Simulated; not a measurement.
# CuSn: what a guessed cell relaxes into, part 3 of 4

The task: take a trial cell of CuSn to zero force and stress.

DFT PBE, scalar-relativistic, plane waves, PAW. Earlier steps stand in the parts before.

## Step 5: Final relaxation

The end of the coarse run is made exact in the group found at a tolerance of 0.06 Å and reduced to its primitive cell.

Input file input.yaml:

```yaml
crystal:
  lattice:
    - [2.1912271125, -2.4795548379, 0.0]
    - [2.1912271125, 2.4795548379, 0.0]
    - [0.0, 0.0, 3.5556474827]
  atoms:
    - { symbol: Cu, position: [0.0, 0.0, 0.0] }
    - { symbol: Sn, position: [0.5, 0.5, 0.5] }
basis:
  ecutwfc: 420
kpoints:
  mp_grid: { grid: [16, 16, 16] }
hamiltonian:
  xc: pbe
scf:
  occupations: { method: gaussian, width: 0.1 }
output:
  forces: true
  stress: true
  eigenvalues: true
  write_density: true
  write_potential: true
  elf: true
  volumetric_format: npy
relax:
  adjacent_minimum: "off"
  f_tol: 0.01
  max_steps: 80
  cell: { stress_tol: 0.05 }
```

Run with:

```console
$ dft run input.yaml --threads 1 --pin off --max-ram 2560MiB --backend cpu --events-out ev --progress --plain --runs-dir out
```

Output:

```text
Warning: RAYON_NUM_THREADS=1 ignored (pool sized by the plan → 1); use --threads N
Engine: dft, x86_64-unknown-linux-gnu
Pseudopotentials: kind: paw
Pseudopotential: Cu, paw, valence charge 19, recommended cutoff 420 eV (normal), Cu.paw
Pseudopotential: Sn, paw, valence charge 14, recommended cutoff 420 eV (normal), Sn.paw
Functional definition: PBE
  parameter kappa = 0.804
  parameter beta = 0.06672455060314922
  exchange = pbe_x(kappa = kappa, mu = beta*pi^2/3)
  correlation = pbe_c(beta = beta)
Crystal: 2 atoms, lattice volume = 38.638 Å³
Basis set: ecut = 420 eV, 757 PW (Γ), exchange–correlation on 48×48×48 points (8 copies of the dense FFT grid, shifted against one another)
Bands: 21, of which v1, the nominal top of the filled ones, is band 17 counted from 1 (16 counted from 0)
Symmetry: 8 space group operations
Space group: Cmmm (ITA 65), of the structure as read, at distance tolerance 3.4e-5 Å
k-points: 657 of 4096
Non-local potential: Cu, projectors of the file, l = 0: 3, l = 1: 2, l = 2: 3, l = 3: 1
Non-local potential: Sn, projectors of the file, l = 0: 2, l = 1: 2, l = 2: 2, l = 3: 2
PAW form: soft (Blöchl's): semilocal exchange-correlation on the pseudo side does not see the compensation charge
PAW one-centre angular grid: Cu, 590 points (default); XC on 64 Gauss nodes
PAW one-centre angular grid: Sn, 590 points (default); XC on 64 Gauss nodes
Initial density: superposition of atomic densities (neutral atoms: chi_scale 0, normalization atom), corrected by the library's trained network
Initial wavefunctions: pseudopotential atomic-orbital guess
Functional: x = pbe(κ = 0.804, μ = 0.2195149727645171), c = pbe(β = 0.06672455060314922)
SCF iter   1: F=—  HF=-12648.979095 eV  |F-HF|=—  |Δ(HF+E_count)|=         —  Δρ=1.34e-3  dr2=5.17e-4  ethr=1.77e-3  ⟨swp⟩=5.4  Hψ=56385  notcnv=0
preconditioner: auto → Kerker (q_TF=auto, 2.658 Å⁻¹)  [metal: Δε(μ)=0.002 eV  Ē_g=15.835 eV  σ=0.100 eV  W_gap=0.01  n_scr=16 (ndim 8)  ℏωp=29.9 eV  f_vac=0.000  D(μ)=0.79/eV (n_scr^D=6)]
SCF iter   2: F=—  HF=-12648.978049 eV  |F-HF|=—  |Δ(HF+E_count)|=   1.05e-3  Δρ=5.87e-4  dr2=1.24e-4  ethr=1.57e-6  ⟨swp⟩=2.8  Hψ=30179  notcnv=0
SCF iter   3: F=—  HF=-12648.978046 eV  |F-HF|=—  |Δ(HF+E_count)|=   2.15e-6  Δρ=3.58e-4  dr2=5.31e-5  ethr=3.77e-7  ⟨swp⟩=2.0  Hψ=17328  notcnv=0
SCF iter   4: F=—  HF=-12648.978036 eV  |F-HF|=—  |Δ(HF+E_count)|=   1.05e-5  Δρ=9.90e-5  dr2=4.31e-6  ethr=1.61e-7  ⟨swp⟩=2.0  Hψ=16662  notcnv=0
SCF iter   5: F=—  HF=-12648.978035 eV  |F-HF|=—  |Δ(HF+E_count)|=   6.77e-7  Δρ=2.97e-5  dr2=2.45e-7  ethr=1.31e-8  ⟨swp⟩=2.0  Hψ=20741  notcnv=0
SCF iter   6: F=-12648.978035 eV  HF=-12648.978035 eV  |F-HF|=1.69e-8  |Δ(HF+E_count)|=   9.71e-8  Δρ=9.48e-6  dr2=4.07e-8  ethr=3.03e-10  ⟨swp⟩=9.7  Hψ=96047  notcnv=0
SCF 1 converged in 6 iterations: F = -12648.978035 eV  dr2 = 4.07e-8
relax step   1: F+E_penalty+E_count = -12648.97803515 eV  Δ(F+E_penalty+E_count) = +0.000e0 eV  max|allowed force component| = 6.311e-30 eV/Å  Δτ_max = 0.0000 Å  P = -0.384 GPa  Ω = 38.638 Å³  (6 SCF iters, dr2 threshold 1.00e-7 eV, accepted)
Crystal: 2 atoms, lattice volume = 38.267 Å³
Basis set: ecut = 420 eV, 749 PW (Γ), exchange–correlation on 48×48×48 points (8 copies of the dense FFT grid, shifted against one another)
Initial density: handed on by an earlier stage of this run
Initial wavefunctions: those handed on with the density
iter 1 solved again at ethr=4.77e-6 eV; its pass at ethr=3.10e-3 eV (dr2=1.57e-3 eV) is discarded
SCF iter   1: F=—  HF=-12648.978680 eV  |F-HF|=—  |Δ(HF+E_count)|=         —  Δρ=2.16e-3  dr2=1.38e-3  ethr=4.77e-6  ⟨swp⟩=2.0  Hψ=68206  notcnv=0
preconditioner: auto → Kerker (q_TF=auto, 2.662 Å⁻¹)  [metal: Δε(μ)=0.006 eV  Ē_g=15.873 eV  σ=0.100 eV  W_gap=0.04  n_scr=16 (ndim 8)  ℏωp=30.0 eV  f_vac=0.000  D(μ)=0.80/eV (n_scr^D=6)]
SCF iter   2: F=—  HF=-12648.978487 eV  |F-HF|=—  |Δ(HF+E_count)|=   1.93e-4  Δρ=4.10e-4  dr2=9.40e-5  ethr=4.17e-6  ⟨swp⟩=2.0  Hψ=16495  notcnv=0
SCF iter   3: F=—  HF=-12648.978454 eV  |F-HF|=—  |Δ(HF+E_count)|=   3.33e-5  Δρ=3.20e-4  dr2=5.25e-5  ethr=2.85e-7  ⟨swp⟩=2.0  Hψ=16850  notcnv=0
SCF iter   4: F=—  HF=-12648.978445 eV  |F-HF|=—  |Δ(HF+E_count)|=   8.79e-6  Δρ=7.85e-5  dr2=2.03e-6  ethr=1.59e-7  ⟨swp⟩=2.0  Hψ=16514  notcnv=0
iter 5 did not close the SCF: its close was put off for the readings that it lacked (scf_convergence_deferred on its scf_iter line)
SCF iter   5: F=-12648.978446 eV  HF=-12648.978446 eV  |F-HF|=1.79e-8  |Δ(HF+E_count)|=   1.17e-6  Δρ=1.24e-5  dr2=7.13e-8  ethr=6.16e-9  ⟨swp⟩=2.0  Hψ=20909  notcnv=0
SCF iter   6: F=-12648.978446 eV  HF=-12648.978446 eV  |F-HF|=1.96e-9  |Δ(HF+E_count)|=   3.37e-8  Δρ=2.86e-6  dr2=4.44e-9  ethr=2.16e-10  ⟨swp⟩=6.0  Hψ=80728  notcnv=0
SCF 2 converged in 6 iterations: F = -12648.978446 eV  dr2 = 4.44e-9
relax step   2: F+E_penalty+E_count = -12648.97844609 eV  Δ(F+E_penalty+E_count) = -4.109e-4 eV  max|allowed force component| = 0.000e0 eV/Å  Δτ_max = 0.0000 Å  P = +0.282 GPa  Ω = 38.267 Å³  energy of the carried Pulay correction = +1.431e-4 eV  (6 SCF iters, dr2 threshold 2.00e-7 eV, accepted)
Crystal: 2 atoms, lattice volume = 38.387 Å³
iter 1 solved again at ethr=5.15e-7 eV; its pass at ethr=3.10e-3 eV (dr2=1.70e-4 eV) is discarded
SCF iter   1: F=—  HF=-12648.978563 eV  |F-HF|=—  |Δ(HF+E_count)|=         —  Δρ=7.23e-4  dr2=1.51e-4  ethr=5.15e-7  ⟨swp⟩=2.2  Hψ=66940  notcnv=0
preconditioner: auto → Kerker (q_TF=auto, 2.660 Å⁻¹)  [metal: Δε(μ)=0.008 eV  Ē_g=15.869 eV  σ=0.100 eV  W_gap=0.05  n_scr=16 (ndim 8)  ℏωp=30.0 eV  f_vac=0.000  D(μ)=0.80/eV (n_scr^D=6)]
SCF iter   2: F=—  HF=-12648.978540 eV  |F-HF|=—  |Δ(HF+E_count)|=   2.25e-5  Δρ=1.33e-4  dr2=9.29e-6  ethr=4.57e-7  ⟨swp⟩=2.0  Hψ=16580  notcnv=0
SCF iter   3: F=—  HF=-12648.978537 eV  |F-HF|=—  |Δ(HF+E_count)|=   3.23e-6  Δρ=1.01e-4  dr2=5.13e-6  ethr=2.82e-8  ⟨swp⟩=2.0  Hψ=16618  notcnv=0
SCF iter   4: F=—  HF=-12648.978536 eV  |F-HF|=—  |Δ(HF+E_count)|=   8.68e-7  Δρ=2.32e-5  dr2=1.78e-7  ethr=1.56e-8  ⟨swp⟩=2.0  Hψ=17044  notcnv=0
iter 5 did not close the SCF: its close was put off for the readings that it lacked (scf_convergence_deferred on its scf_iter line)
SCF iter   5: F=-12648.978536 eV  HF=-12648.978536 eV  |F-HF|=5.85e-9  |Δ(HF+E_count)|=   1.43e-7  Δρ=5.05e-6  dr2=7.29e-9  ethr=5.40e-10  ⟨swp⟩=2.0  Hψ=24632  notcnv=0
SCF iter   6: F=-12648.978536 eV  HF=-12648.978536 eV  |F-HF|=7.39e-10  |Δ(HF+E_count)|=  3.24e-10  Δρ=2.05e-6  dr2=1.25e-9  ethr=2.21e-11  ⟨swp⟩=5.2  Hψ=76529  notcnv=0
SCF 3 converged in 6 iterations: F = -12648.978536 eV  dr2 = 1.25e-9
relax step   3: F+E_penalty+E_count = -12648.97853648 eV  Δ(F+E_penalty+E_count) = -9.039e-5 eV  max|allowed force component| = 0.000e0 eV/Å  Δτ_max = 0.0000 Å  P = +0.054 GPa  Ω = 38.387 Å³  energy of the carried Pulay correction = +9.610e-5 eV  (6 SCF iters, dr2 threshold 2.00e-7 eV, accepted)
Crystal: 2 atoms, lattice volume = 38.416 Å³
iter 1 solved again at ethr=4.75e-8 eV; its pass at ethr=3.10e-3 eV (dr2=1.57e-5 eV) is discarded
SCF iter   1: F=—  HF=-12648.978598 eV  |F-HF|=—  |Δ(HF+E_count)|=         —  Δρ=2.35e-4  dr2=1.52e-5  ethr=4.75e-8  ⟨swp⟩=2.6  Hψ=71274  notcnv=0
preconditioner: auto → Kerker (q_TF=auto, 2.660 Å⁻¹)  [metal: Δε(μ)=0.006 eV  Ē_g=15.862 eV  σ=0.100 eV  W_gap=0.03  n_scr=16 (ndim 8)  ℏωp=30.0 eV  f_vac=0.000  D(μ)=0.80/eV (n_scr^D=6)]
SCF iter   2: F=—  HF=-12648.978594 eV  |F-HF|=—  |Δ(HF+E_count)|=   3.31e-6  Δρ=7.53e-5  dr2=2.06e-6  ethr=4.60e-8  ⟨swp⟩=2.0  Hψ=16654  notcnv=0
SCF iter   3: F=—  HF=-12648.978594 eV  |F-HF|=—  |Δ(HF+E_count)|=   4.32e-7  Δρ=5.18e-5  dr2=1.01e-6  ethr=6.25e-9  ⟨swp⟩=2.0  Hψ=17099  notcnv=0
SCF iter   4: F=—  HF=-12648.978594 eV  |F-HF|=—  |Δ(HF+E_count)|=   1.28e-7  Δρ=1.52e-5  dr2=7.31e-8  ethr=3.06e-9  ⟨swp⟩=2.1  Hψ=16585  notcnv=0
iter 5 did not close the SCF: its close was put off for the readings that it lacked (scf_convergence_deferred on its scf_iter line)
SCF iter   5: F=-12648.978594 eV  HF=-12648.978594 eV  |F-HF|=3.93e-10  |Δ(HF+E_count)|=   6.38e-9  Δρ=2.44e-6  dr2=2.25e-9  ethr=2.21e-10  ⟨swp⟩=2.1  Hψ=17236  notcnv=0
SCF iter   6: F=-12648.978594 eV  HF=-12648.978594 eV  |F-HF|=3.37e-10  |Δ(HF+E_count)|=   1.79e-9  Δρ=8.01e-7  dr2=3.31e-10  ethr=6.82e-12  ⟨swp⟩=5.0  Hψ=75450  notcnv=0
SCF 4 converged in 6 iterations: F = -12648.978594 eV  dr2 = 3.31e-10
relax step   4: F+E_penalty+E_count = -12648.97859366 eV  Δ(F+E_penalty+E_count) = -5.718e-5 eV  max|allowed force component| = 0.000e0 eV/Å  Δτ_max = 0.0000 Å  P = -0.014 GPa  Ω = 38.416 Å³  energy of the carried Pulay correction = +8.385e-5 eV  (6 SCF iters, dr2 threshold 5.29e-8 eV, accepted)
Crystal: 2 atoms, lattice volume = 38.392 Å³
Basis set: ecut = 420 eV, 745 PW (Γ), exchange–correlation on 48×48×48 points (8 copies of the dense FFT grid, shifted against one another)
iter 1 solved again at ethr=1.20e-7 eV; its pass at ethr=3.10e-3 eV (dr2=3.98e-5 eV) is discarded
SCF iter   1: F=—  HF=-12648.978791 eV  |F-HF|=—  |Δ(HF+E_count)|=         —  Δρ=3.54e-4  dr2=3.59e-5  ethr=1.20e-7  ⟨swp⟩=3.0  Hψ=80670  notcnv=0
preconditioner: auto → Kerker (q_TF=auto, 2.660 Å⁻¹)  [metal: Δε(μ)=0.005 eV  Ē_g=15.867 eV  σ=0.100 eV  W_gap=0.03  n_scr=16 (ndim 8)  ℏωp=30.0 eV  f_vac=0.000  D(μ)=0.77/eV (n_scr^D=2)]
SCF iter   2: F=—  HF=-12648.978785 eV  |F-HF|=—  |Δ(HF+E_count)|=   5.96e-6  Δρ=2.27e-4  dr2=1.71e-5  ethr=1.09e-7  ⟨swp⟩=1.0  Hψ=13797  notcnv=0
SCF iter   3: F=—  HF=-12648.978783 eV  |F-HF|=—  |Δ(HF+E_count)|=   1.77e-6  Δρ=3.99e-5  dr2=5.15e-7  ethr=5.17e-8  ⟨swp⟩=1.5  Hψ=17020  notcnv=0
SCF iter   4: F=—  HF=-12648.978783 eV  |F-HF|=—  |Δ(HF+E_count)|=   2.41e-8  Δρ=2.87e-5  dr2=1.98e-7  ethr=1.56e-9  ⟨swp⟩=2.4  Hψ=22271  notcnv=0
iter 5 did not close the SCF: its close was put off for the readings that it lacked (scf_convergence_deferred on its scf_iter line)
SCF iter   5: F=-12648.978783 eV  HF=-12648.978783 eV  |F-HF|=4.70e-9  |Δ(HF+E_count)|=   5.11e-8  Δρ=4.98e-6  dr2=1.11e-8  ethr=6.01e-10  ⟨swp⟩=2.0  Hψ=17894  notcnv=0
SCF iter   6: F=-12648.978783 eV  HF=-12648.978783 eV  |F-HF|=4.49e-10  |Δ(HF+E_count)|=   1.67e-9  Δρ=1.42e-6  dr2=9.99e-10  ethr=3.37e-11  ⟨swp⟩=5.8  Hψ=76997  notcnv=0
SCF 5 converged in 6 iterations: F = -12648.978783 eV  dr2 = 9.99e-10
relax step   5: F+E_penalty+E_count = -12648.97878330 eV  Δ(F+E_penalty+E_count) = -1.896e-4 eV  max|allowed force component| = 6.311e-30 eV/Å  Δτ_max = 0.0000 Å  P = -0.012 GPa  Ω = 38.392 Å³  energy of the carried Pulay correction = +9.187e-5 eV  (6 SCF iters, dr2 threshold 4.44e-8 eV, accepted)
Crystal: 2 atoms, lattice volume = 38.374 Å³
iter 1 solved again at ethr=4.52e-8 eV; its pass at ethr=3.10e-3 eV (dr2=1.49e-5 eV) is discarded
SCF iter   1: F=—  HF=-12648.978846 eV  |F-HF|=—  |Δ(HF+E_count)|=         —  Δρ=2.13e-4  dr2=1.48e-5  ethr=4.52e-8  ⟨swp⟩=3.0  Hψ=77689  notcnv=0
preconditioner: auto → Kerker (q_TF=auto, 2.661 Å⁻¹)  [metal: Δε(μ)=0.026 eV  Ē_g=15.869 eV  σ=0.100 eV  W_gap=0.14  n_scr=16 (ndim 8)  ℏωp=30.0 eV  f_vac=0.000  D(μ)=0.77/eV (n_scr^D=2)]
SCF iter   2: F=—  HF=-12648.978841 eV  |F-HF|=—  |Δ(HF+E_count)|=   5.02e-6  Δρ=1.37e-4  dr2=7.00e-6  ethr=4.47e-8  ⟨swp⟩=1.0  Hψ=13797  notcnv=0
SCF iter   3: F=—  HF=-12648.978840 eV  |F-HF|=—  |Δ(HF+E_count)|=   1.17e-6  Δρ=3.03e-5  dr2=2.90e-7  ethr=2.12e-8  ⟨swp⟩=1.9  Hψ=18280  notcnv=0
SCF iter   4: F=—  HF=-12648.978840 eV  |F-HF|=—  |Δ(HF+E_count)|=   4.63e-8  Δρ=1.69e-5  dr2=6.59e-8  ethr=8.79e-10  ⟨swp⟩=2.3  Hψ=22353  notcnv=0
iter 5 did not close the SCF: its close was put off for the readings that it lacked (scf_convergence_deferred on its scf_iter line)
SCF iter   5: F=-12648.978840 eV  HF=-12648.978840 eV  |F-HF|=2.74e-9  |Δ(HF+E_count)|=   1.37e-8  Δρ=3.71e-6  dr2=5.06e-9  ethr=2.00e-10  ⟨swp⟩=2.0  Hψ=17170  notcnv=0
SCF iter   6: F=-12648.978840 eV  HF=-12648.978840 eV  |F-HF|=1.78e-10  |Δ(HF+E_count)|=  6.31e-10  Δρ=8.34e-7  dr2=3.78e-10  ethr=1.53e-11  ⟨swp⟩=5.2  Hψ=75422  notcnv=0
SCF 6 converged in 6 iterations: F = -12648.978840 eV  dr2 = 3.78e-10
relax step   6: F+E_penalty+E_count = -12648.97883986 eV  Δ(F+E_penalty+E_count) = -5.656e-5 eV  max|allowed force component| = 6.705e-30 eV/Å  Δτ_max = 0.0000 Å  P = -0.002 GPa  Ω = 38.374 Å³  energy of the carried Pulay correction = +9.733e-5 eV  (6 SCF iters, dr2 threshold 1.89e-8 eV, accepted)
Initial wavefunctions: pseudopotential atomic-orbital guess (no wavefunctions were taken with the density)
iter 1 solved again at ethr=4.67e-9 eV; its pass at ethr=3.10e-3 eV (dr2=1.54e-6 eV) is discarded
SCF iter   1: F=—  HF=-12648.978681 eV  |F-HF|=—  |Δ(HF+E_count)|=         —  Δρ=1.95e-4  dr2=3.20e-7  ethr=4.67e-9  ⟨swp⟩=4.2  Hψ=102898  notcnv=0
preconditioner: auto → Kerker (q_TF=auto, 2.661 Å⁻¹)  [metal: Δε(μ)=0.027 eV  Ē_g=15.869 eV  σ=0.100 eV  W_gap=0.15  n_scr=16 (ndim 8)  ℏωp=30.0 eV  f_vac=0.000  D(μ)=0.77/eV (n_scr^D=2)]
SCF iter   2: F=—  HF=-12648.978725 eV  |F-HF|=—  |Δ(HF+E_count)|=   4.45e-5  Δρ=9.95e-5  dr2=1.01e-7  ethr=9.70e-10  ⟨swp⟩=1.0  Hψ=13797  notcnv=0
SCF iter   3: F=—  HF=-12648.978741 eV  |F-HF|=—  |Δ(HF+E_count)|=   1.60e-5  Δρ=1.16e-5  dr2=1.37e-8  ethr=3.07e-10  ⟨swp⟩=2.0  Hψ=16506  notcnv=0
SCF iter   4: F=—  HF=-12648.978741 eV  |F-HF|=—  |Δ(HF+E_count)|=   9.45e-8  Δρ=8.22e-7  dr2=8.65e-11  ethr=4.15e-11  ⟨swp⟩=2.0  Hψ=23767  notcnv=0
SCF iter   5: F=—  HF=-12648.978741 eV  |F-HF|=—  |Δ(HF+E_count)|=  3.49e-10  Δρ=4.06e-7  dr2=1.78e-11  ethr=1.00e-12  ⟨swp⟩=2.0  Hψ=17513  notcnv=0
SCF iter   6: F=-12648.978741 eV  HF=-12648.978741 eV  |F-HF|=1.82e-11  |Δ(HF+E_count)|=  1.20e-10  Δρ=2.03e-7  dr2=1.01e-11  ethr=1.00e-12  ⟨swp⟩=5.7  Hψ=58253  notcnv=0
SCF 7 converged in 6 iterations: F = -12648.978741 eV  dr2 = 1.01e-11
relax step   7: F+E_penalty+E_count = -12648.97874150 eV  Δ(F+E_penalty+E_count) = +9.836e-5 eV  max|allowed force component| = 6.311e-30 eV/Å  Δτ_max = 0.0000 Å  P = -0.001 GPa  Ω = 38.374 Å³  stress off target by 1.37e-2 GPa  SCF on the basis re-selected at this cell (its energy is not comparable with the rows above)  (6 SCF iters)
basis re-selected at this cell: Δ(F+E_penalty+E_count) = +9.836e-5 eV, ΔP = +0.001 GPa vs the last step (what re-selecting the basis moved, of the pressure what is left beyond the Pulay correction that the steps carried, after the strain that the cell walked since its last selection, with what the two solves' SCF thresholds leave and, on support functions, any second-order correction that the steps lacked; it is no measure of the basis error at this ecutwfc). This SCF's stress stands 1.37e-2 GPa from its target on what of the cell is left free (relax.cell.stress_tol is 5.00e-2 GPa) and its largest allowed force component is 6.31e-30 eV/Å (relax.f_tol is 1.00e-2 eV/Å): within both
SCF converged after 6 iterations
Free energy (F): -12648.978741 eV
Harris-Foulkes:  -12648.978741 eV  (|F-HF|=1.82e-11)
Internal energy: -12648.974899 eV  (E = F + TS)
E sigma→0 (E₀):  -12648.976820 eV
Entropy (-TS):   -0.003842 eV (-1.921 meV/atom)
Fermi energy:    13.100048 eV
--- Per-component energies (eV) ---
  E_band       = -482.919445
  E_kinetic    = 486.359115
  E_local      = -5581.175208  (includes V_loc(G=0)·N_el)
  E_nonlocal   = 363.307669
  E_hartree    = 2637.789550
  E_xc         = -471.173672
  E_vxc        = -210.283523  (∫ρ·V_xc dr)
  E_paw        = -5804.326851  (= ΣΔE_a)
  E_vpaw       = -816.706583  (= ΣTr[D̂ρ^β])
  E_aug_tail   = 0.000285  (compensation charges beyond the density's cutoff)
  E_ewald      = -4279.755788
  E_smearing   = -0.003842  (= −TS)
  E_closure    = 0.000000  (closes the sum)
  Σ components = -12648.978741   (vs F -12648.978741, Δ=0.00e0)
--- Forces (eV/Å), atoms counted from 1 ---
  atom   1  Cu     0.00000000     0.00000000     0.00000000
  atom   2  Sn    -0.00000000     0.00000000     0.00000000
  max |Σ_I F_I| component: 1.26e-29 eV/Å
--- Stress (GPa, compression-positive) ---
       -0.002873       0.000000       0.000000
        0.000000      -0.013538       0.000000
        0.000000       0.000000       0.013682
  P = ⅓ Tr σ = -0.0009 GPa (-0.009 kbar)
--- Band table (eV; the first three rows and the last of 657) ---
  k-point 0: bands = ["-99.6358", "-57.0395", "-57.0347", "-56.9913", "-8.5458", "-8.4886", "-8.3607", "-8.3503", "-8.3445", "2.0234", "9.7531", "9.7936", "10.2643", "10.3619", "10.3822", "13.7224", "15.5568", "16.3167", "16.8328", "20.1146", "20.4934"]
  k-point 1: bands = ["-99.6358", "-57.0395", "-57.0347", "-56.9913", "-8.5456", "-8.4856", "-8.3616", "-8.3512", "-8.3443", "2.0690", "9.7368", "9.7952", "10.2487", "10.3530", "10.3820", "13.2181", "15.6296", "16.3773", "17.3817", "20.2046", "20.5188"]
  k-point 2: bands = ["-99.6358", "-57.0395", "-57.0347", "-56.9913", "-8.5450", "-8.4771", "-8.3641", "-8.3537", "-8.3436", "2.2053", "9.6673", "9.7997", "10.2054", "10.3279", "10.3814", "12.2558", "15.8437", "16.5567", "18.4161", "20.5579", "20.5951"]
  k-point 656: bands = ["-99.6356", "-57.0411", "-57.0350", "-56.9934", "-8.4773", "-8.4580", "-8.4306", "-8.2902", "-8.2633", "8.8519", "9.0097", "9.0331", "9.5093", "10.4923", "10.6121", "13.1513", "13.7810", "14.0444", "14.2262", "15.0711", "15.3695"]
--- Relaxed structure (6 steps of the walk, 6 accepted, 1 SCFs on fresh bases) ---
  F+E_penalty+E_count = -12648.97874150 eV   max|allowed force component| = 6.311e-30 eV/Å   (the final SCF, on the basis selected at the relaxed cell)
  cell:  # Å, volume = 38.3742 Å³
    - [2.195206581512567, -2.44380734082713, 0.0]
    - [2.195206581512567, 2.44380734082713, 0.0]
    - [0.0, 0.0, 3.576574564779132]
  atoms:
    - { symbol: Cu, position: [-8.583277153639453e-38, -8.583277153639453e-38, 0.0] }
    - { symbol: Sn, position: [0.5, 0.5, 0.5] }
```

It took 2.1 min on 1 thread of Intel Xeon Platinum 8488C (Sapphire Rapids), shared host; peak memory 0.8 GiB.

Relaxation path:

```
step  E - E(step 1) (eV/cell)  largest force component (eV/Å)  pressure (GPa)  volume (Å³)
   1                   0.0000                          0.0000           -0.38        38.64
   2                  -0.0004                          0.0000            0.28        38.27
   3                  -0.0005                          0.0000            0.05        38.39
   4                  -0.0006                          0.0000           -0.01        38.42
   5                  -0.0007                          0.0000           -0.01        38.39
   6                  -0.0008                          0.0000            0.00        38.37
   7                  -0.0007                          0.0000            0.00        38.37
```

Step 1 is the start. Step 7 repeats the geometry before it on a plane-wave basis chosen anew for that cell, so its energy need not be comparable with the rows above.

Lengths and angles in the start's conventional setting:

|  | before | after | change |
| --- | --- | --- | --- |
| a (Å) | 4.382 | 4.390 | +0.2 % |
| b (Å) | 4.959 | 4.888 | -1.4 % |
| c (Å) | 3.556 | 3.577 | +0.6 % |
| volume (Å³/atom) | 19.32 | 19.19 | -0.7 % |
| shortest distance (Å) | 2.822 | 2.831 | +0.3 % |
| space group (0.01 Å) | Cmmm | Cmmm | same |

The run keeps the 8 symmetry operations of the start, so it could not have lowered the symmetry.

The maps below are laid out on this run's own conventional cell (a, b, c = 4.390, 4.888, 3.577 Å).

Density in a lattice plane of the grid's cell (edges 4.39 and 3.58 Å, at 0.000 of the third edge), which holds Cu and Sn.

Ten even steps from ' ' (0.09 e/Å³) to '@' (70.25 e/Å³):
```
**==::                                      ::==
....                                          ..
                                                
                                                
                                                
                                                
                      ......                    
                    ....::....                  
                      ......                    
                                                
                                                
                                                
                                                
....                                          ..
**==::                                      ::==
@@**--..                                  ..--**
```
Columns run along the first of these edges and rows up along the second, over one cell in 24 and 16 even steps from the bottom left corner. Atoms in the plane (fractional): Cu at (0.00, 0.00), Sn at (0.50, 0.50).

ELF in the same plane.

Values, 10 rows by 12 columns:
```
0.60 0.35 0.18 0.20 0.29 0.29 0.28 0.29 0.29 0.20 0.18 0.35
0.22 0.19 0.18 0.29 0.35 0.32 0.31 0.32 0.35 0.29 0.18 0.19
0.16 0.17 0.26 0.35 0.33 0.29 0.24 0.29 0.33 0.35 0.26 0.17
0.18 0.21 0.33 0.34 0.29 0.09 0.02 0.09 0.29 0.34 0.33 0.21
0.17 0.22 0.34 0.34 0.25 0.02 0.00 0.02 0.25 0.34 0.34 0.22
0.18 0.21 0.33 0.34 0.29 0.09 0.02 0.09 0.29 0.34 0.33 0.21
0.16 0.17 0.26 0.35 0.33 0.29 0.24 0.29 0.33 0.35 0.26 0.17
0.22 0.19 0.18 0.29 0.35 0.32 0.31 0.32 0.35 0.29 0.18 0.19
0.60 0.35 0.18 0.20 0.29 0.29 0.28 0.29 0.29 0.20 0.18 0.35
0.93 0.58 0.21 0.17 0.23 0.22 0.19 0.22 0.23 0.17 0.21 0.58
```
Columns run along the first of these edges and rows up along the second, over one cell in 12 and 10 even steps from the bottom left corner. Atoms in the plane (fractional): Cu at (0.00, 0.00), Sn at (0.50, 0.50).

Both are smooth fields of the valence electrons: close to the nuclei they are not physical.

(Continued in part 4 of 4.)
